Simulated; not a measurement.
# SnS2: the cost of one run

Method: DFT PBE, scalar-relativistic, plane waves, PAW.

1 further run of the same task is left out (set aside as unsound or not needed). Runs told in other sessions of the task aren't counted.

## (1) The structure to begin with

It takes space group P4/mmm (No. 123, tetragonal). The conventional cell has a = 7.495 Å, b = 7.495 Å, c = 5.267 Å, α = 90.00°, β = 90.00°, γ = 90.00°. Around Sn (site symmetry mmm) lie 4 S at 2.66 Å. Sn (site symmetry 4/mmm) is surrounded by 2 S at 2.63 Å. S (site symmetry m2m) has 1 S at 2.44 Å and 2 Sn at 2.66 Å in its first shell of neighbours. S (site symmetry 4/mmm) is surrounded by 8 S at 3.89 Å. Around S (site symmetry 4/mmm) lie 4 S at 2.44 Å and 2 Sn at 2.63 Å.

Coordinates:

```cif
data_structure
_symmetry_space_group_name_H-M 'P4/mmm'
_symmetry_Int_Tables_number 123
_cell_length_a 7.4946
_cell_length_b 7.4946
_cell_length_c 5.2668
_cell_angle_alpha 90.000
_cell_angle_beta 90.000
_cell_angle_gamma 90.000
_cell_volume 295.83
loop_
_atom_site_label
_atom_site_type_symbol
_atom_site_symmetry_multiplicity
_atom_site_Wyckoff_symbol
_atom_site_fract_x
_atom_site_fract_y
_atom_site_fract_z
_atom_site_occupancy
Sn1 Sn 2 f 0.00000 0.50000 0.00000 1
Sn2 Sn 1 d 0.50000 0.50000 0.50000 1
S1 S 4 j 0.73039 0.73039 0.00000 1
S2 S 1 b 0.00000 0.00000 0.50000 1
S3 S 1 c 0.50000 0.50000 0.00000 1
```

It is the end of an earlier relaxation with the same method, from a generated guess; it needn't be the stable form of this composition. At a tolerance of 0.05 Å it has space group P4/mmm (No. 123); it has 32.87 Å³/atom, an uncorrected energy of +0.54 eV/atom over the elements.

## (2) Bands, states and charges

Contents of input.yaml:

```yaml
crystal:
  lattice:
    - [7.4945564829, 0.0, 0.0]
    - [0.0, 7.4945564829, 0.0]
    - [0.0, 0.0, 5.2667903214]
  atoms:
    - { symbol: Sn, position: [0.0, 0.5, 0.0] }
    - { symbol: Sn, position: [0.5, 0.0, 0.0] }
    - { symbol: Sn, position: [0.5, 0.5, 0.5] }
    - { symbol: S, position: [0.7303899888, 0.7303899888, 0.0] }
    - { symbol: S, position: [0.2696100112, 0.2696100112, 0.0] }
    - { symbol: S, position: [0.2696100112, 0.7303899888, 0.0] }
    - { symbol: S, position: [0.7303899888, 0.2696100112, 0.0] }
    - { symbol: S, position: [0.0, 0.0, 0.5] }
    - { symbol: S, position: [0.5, 0.5, 0.0] }
basis:
  ecutwfc: 420
kpoints:
  mp_grid: { grid: [6, 6, 8] }
  band_path:
    path:
      - [[0.0, 0.0, 0.0], [0.0, 0.5, 0.0], [0.5, 0.5, 0.0], [0.0, 0.0, 0.0], [0.0, 0.0, 0.5], [0.0, 0.5, 0.5], [0.5, 0.5, 0.5], [0.0, 0.0, 0.5]]
      - [[0.0, 0.5, 0.0], [0.0, 0.5, 0.5]]
      - [[0.5, 0.5, 0.0], [0.5, 0.5, 0.5]]
    npoints: 14
hamiltonian:
  xc: pbe
scf:
  occupations: { method: gaussian, width: 0.1 }
  n_extra_bands: 22
output:
  forces: true
  stress: true
  eigenvalues: true
  populations: true
  dos: { projected: true, de: 0.02, nscf_kmesh: { grid: [8, 8, 10] } }
  bader: true
  write_density: true
  write_potential: true
  elf: true
  volumetric_format: npy
```

Launch:

```sh
> dft run input.yaml --threads 1 --pin off --max-ram 2560MiB --backend cpu --events-out ev --progress --plain --runs-dir out
```

Q: Estimate wall time and peak memory on 1 thread of AMD EPYC 7B13 (Zen 3), shared host.

About 3.6 min, with a peak of 1.5 GiB.
